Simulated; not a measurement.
# ZrTeSe: the cost of one run

Program: an electronic-structure code. Level of theory: DFT PBE+D3(BJ), scalar-relativistic, plane waves, PAW. These are calculated values, not measurements.

### Step 1. The system as given

It takes space group P3m1 (No. 156, trigonal). The conventional cell has a = 3.915 Å, b = 3.915 Å, c = 21.675 Å, α = 90.00°, β = 90.00°, γ = 120.00°. Around Zr (site symmetry 3m) lie 3 Se at 2.91 Å and 3 Te at 2.91 Å. Se (site symmetry 3m) is surrounded by 3 Zr at 2.91 Å. Around Te (site symmetry 3m) lie 3 Zr at 2.91 Å.

As a file:

```cif
data_structure
_symmetry_space_group_name_H-M 'P 1'
_symmetry_Int_Tables_number 1
_cell_length_a 3.9147
_cell_length_b 3.9147
_cell_length_c 21.6752
_cell_angle_alpha 90.000
_cell_angle_beta 90.000
_cell_angle_gamma 120.000
_cell_volume 287.67
loop_
_atom_site_label
_atom_site_type_symbol
_atom_site_fract_x
_atom_site_fract_y
_atom_site_fract_z
_atom_site_occupancy
Zr1 Zr 0.00000 0.00000 0.50000 1
Se1 Se 0.33333 0.66667 0.58478 1
Te1 Te 0.33333 0.66667 0.41522 1
```

Free-standing sheet.

### Step 2. Relaxing the sheet and its cell in the plane

input.yaml

```yaml
crystal:
  lattice:
    - [3.914726, 0.0, 0.0]
    - [-1.957363, 3.39025216, 0.0]
    - [0.0, 0.0, 21.6752299036]
  atoms:
    - { symbol: Zr, position: [0.0, 0.0, 0.5] }
    - { symbol: Se, position: [0.33333333, 0.66666667, 0.5847794907] }
    - { symbol: Te, position: [0.33333333, 0.66666667, 0.4152205093] }
basis:
  ecutwfc: 420.0
  fft_grid_basis: typed
kpoints:
  mp_grid: { grid: [12, 12, 1] }
hamiltonian:
  xc: pbe
  dispersion: d3bj
  pseudopotentials: { kind: paw }
scf:
  occupations: { method: gaussian, width: 0.05 }
output:
  forces: true
  eigenvalues: true
  stress: true
efield:
  axis: 3
  dipole_correction: true
  ramp_width: 0.04
relax:
  adjacent_minimum: "off"
  f_tol: 0.02
  max_steps: 60
  cell: { fix: [c, alpha, beta], stress_tol: 0.05 }
```

Run with:

```bash
dft run input.yaml --threads 1 --pin off --max-ram 2211MiB --backend cpu --events-out ev --progress --plain --runs-dir out
```

What time and memory should one allow on 1 thread of Arm Neoverse V1, shared host?

About 1.9 min, with a peak of 0.53 GiB.
